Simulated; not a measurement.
# CoNi2O3: the cost of one run

Computed with an electronic-structure code (DFT PBEsol, scalar-relativistic, plane waves, PAW, unless a step's input says otherwise).

4 further runs of the same task are left out: 1 that didn't finish, 3 set aside as unsound or not needed.

**1. The starting structure**

Symmetry: Fm-3m, No. 225, cubic system. Conventional cell: a = 4.167 Å, b = 4.167 Å, c = 4.167 Å, α = 90.00°, β = 90.00°, γ = 90.00°. Co (site symmetry m-3m) is surrounded by 6 O at 2.08 Å. O (site symmetry m-3m) has 6 Co at 2.08 Å as nearest neighbours.

Structure file:

```
Co O
1.0
     0.00000    2.08346    2.08346
     2.08346    0.00000    2.08346
     2.08346    2.08346    0.00000
Co O
1 1
Direct
  0.00000 0.00000 0.00000
  0.50000 0.50000 0.50000
```

This cell was relaxed beforehand with the same method: volume 9.04 Å³/atom, gap on the mesh none (metal), site moments up to 2.3 μB.

**2. Next: the 2/4 superlattice along [111]**

m/n counts planes of the exchanged element. Cell and atoms relax; the formation energy counts from both relaxed end members (-2826.1417 eV an atom, and -3182.1389 eV an atom for NiO).

The cell holds 2 Co, 6 O, 4 Ni: a = 2.922 Å, b = 2.922 Å, c = 14.317 Å, α = 90.00°, β = 90.00°, γ = 120.00°.

**3. Relaxation**

Contents of input.yaml:

```yaml
crystal:
  lattice:
    - [2.9224807908, 0.0, 0.0]
    - [-1.4612403954, 2.5309426069, 0.0]
    - [0.0, 0.0, 14.3171734411]
  atoms:
    - { symbol: Co, position: [0.0, 0.0, 0.0], spin: 2.569 }
    - { symbol: O, position: [0.0, 0.0, 0.25], spin: 0.319 }
    - { symbol: Co, position: [0.3333333333, 0.6666666667, 0.1666666667], spin: 2.569 }
    - { symbol: O, position: [0.6666666667, 0.3333333333, 0.0833333333], spin: 0.319 }
    - { symbol: Ni, position: [0.6666666667, 0.3333333333, 0.3333333333], spin: 1.138 }
    - { symbol: O, position: [0.3333333333, 0.6666666667, 0.4166666667], spin: 0.319 }
    - { symbol: Ni, position: [0.0, 0.0, 0.5], spin: 1.138 }
    - { symbol: O, position: [0.0, 0.0, 0.75], spin: 0.319 }
    - { symbol: Ni, position: [0.3333333333, 0.6666666667, 0.6666666667], spin: 1.138 }
    - { symbol: O, position: [0.6666666667, 0.3333333333, 0.5833333333], spin: 0.319 }
    - { symbol: Ni, position: [0.6666666667, 0.3333333333, 0.8333333333], spin: 1.138 }
    - { symbol: O, position: [0.3333333333, 0.6666666667, 0.9166666667], spin: 0.319 }
basis:
  ecutwfc: 420
kpoints:
  mp_grid: { grid: [12, 12, 4] }
hamiltonian:
  xc: pbesol
scf:
  occupations: { method: gaussian, width: 0.1 }
output:
  forces: true
  stress: true
  eigenvalues: true
  populations: true
magnetization:
  spin_polarized: true
relax:
  adjacent_minimum: "off"
  f_tol: 0.01
  max_steps: 45
  cell: { stress_tol: 0.05 }
```

Command:

```
$ dft run input.yaml --threads 2 --pin off --max-ram 5120MiB --backend cpu --events-out ev --progress --plain --runs-dir out
```

**Question.** How long does this run take on 2 threads of Arm Neoverse V2, shared host, and how much memory does it need?

About 11 min, with a peak of 1.6 GiB.
